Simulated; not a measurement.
This script for a single point from an input written key by key of C₂H₇NSi₂, SMILES C1=N[SiH2]C[SiH2]1 with the Python package of the program (0.2.0) holds a mistake.

`c2h7nsi2.py`
```python
import dft as az
import numpy as np

DECK = """
crystal:
  periodic: [false, false, false]
  atoms:
    - { symbol: C, position_ang: [-1.4668, 0.2348, 0.693] }
    - { symbol: "N", position_ang: [-0.7444, -0.0905, 1.6466] }
    - { symbol: Si, position_ang: [0.8212, -0.5458, 1.0598] }
    - { symbol: C, position_ang: [1.1113, 0.1497, -0.6563] }
    - { symbol: Si, position_ang: [-0.7782, 0.2881, -1.0589] }
    - { symbol: H, position_ang: [-2.5595, 0.6028, 0.8455] }
    - { symbol: H, position_ang: [1.9138, 0.0114, 1.9797] }
    - { symbol: H, position_ang: [0.9554, -2.0096, 1.0353] }
    - { symbol: H, position_ang: [1.5737, -0.5156, -1.288] }
    - { symbol: H, position_ang: [1.5311, 1.1169, -0.6193] }
    - { symbol: H, position_ang: [-1.2481, -0.8607, -1.8369] }
    - { symbol: H, position_ang: [-1.0325, 1.5634, -1.7665] }
basis:
  gaussian: { orbitals: cc-pVDZ }
correlation:
  method: mp2
output:
  forces: true
"""


def main() -> None:
    session = az.Session.from_yaml(DECK)
    summary = session.plan(threads=1).execute().report()

    for key in ("converged", "free_energy_ev", "reference_energy_ev", "n_frozen", "n_occupied", "n_virtual"):
        print(f"{key:22s} {summary[key]}")
    symbols = ["C", "N", "Si", "C", "Si", "H", "H", "H", "H", "H", "H", "H"]
    parts = summary["correlation"]
    for name in ("random_phase", "coupled_cluster", "perturbative"):
        if name in parts:
            print(f"{name:16s} {parts[name]['energy']['hartree']:12.7f} Ha")
    if "second_order" in parts:
        pair = parts["second_order"]
        print(f"MP2 same spin {pair['same_spin']['hartree']:.7f} Ha, opposite spin {pair['opposite_spin']['hartree']:.7f} Ha")

    print("forces (eV/A)")
    for symbol, f in zip(symbols, summary["forces_ev_ang"]):
        print(f"  {symbol:2s} {f[0]:9.4f} {f[1]:9.4f} {f[2]:9.4f}")
    charges = summary["charge_distribution"]
    print("dipole moment", round(4.803205 * float(np.linalg.norm(charges["dipole_moment_e_ang"])), 3), "D")
    print("Mulliken:", [(s, round(q, 3)) for s, q in zip(symbols, charges["mulliken_charges_e"])])


if __name__ == "__main__":
    main()
```

Running `python c2h7nsi2.py` prints:
```text
Traceback (most recent call last):
  File "c2h7nsi2.py", line 53, in <module>
    main()
    ~~~~^^
  File "c2h7nsi2.py", line 31, in main
    summary = session.plan(threads=1).execute().report()
TypeError: 'dict' object is not callable
```

Find the fault and give the corrected script.

The fault: report is a dict, not a method. The change:

```diff
--- before
+++ after
@@ -30,3 +30,3 @@
     session = az.Session.from_yaml(DECK)
-    summary = session.plan(threads=1).execute().report()
+    summary = session.plan(threads=1).execute().report
```

The mended script runs so:

```console
$ python c2h7nsi2.py
converged              True
free_energy_ev         -19394.38229924494
reference_energy_ev    -19377.416259334703
n_frozen               13
n_occupied             [14, 14]
n_virtual              [86, 86]
MP2 same spin -0.1439826 Ha, opposite spin -0.4795079 Ha
forces (eV/A)
  C    -4.3988    2.1296   -2.6947
  N     0.9425   -0.8074    3.4376
  Si    3.6158   -0.1416    0.9460
  C    -3.6234    0.1326    1.6752
  Si    1.2485    0.5786   -1.0529
  H     1.1320   -0.6202    0.2053
  H    -0.6410   -0.3149   -0.1902
  H    -0.1371   -0.4252    0.0422
  H     1.6087   -1.8292   -1.8976
  H     0.8514    1.5364   -0.0615
  H    -0.2363   -0.3609   -0.3161
  H    -0.3623    0.1222   -0.0932
dipole moment 1.839 D
Mulliken: [('C', -0.09), ('N', -0.271), ('Si', 0.535), ('C', -0.394), ('Si', 0.414), ('H', 0.041), ('H', -0.11), ('H', -0.107), ('H', 0.068), ('H', 0.078), ('H', -0.079), ('H', -0.084)]
```

Total energies depend on the basis set; only differences at equal settings carry meaning. The geometry is a force-field or estimated start, not a minimum of this method, and the basis set is short of its limit. Run time: 4 s on 1 thread of Intel(R) Xeon(R) 6975P-C (Granite Rapids), with other jobs on the host, peak memory 0.33 GiB.

(Lines on the test bed's own set-up are left out of the output.)
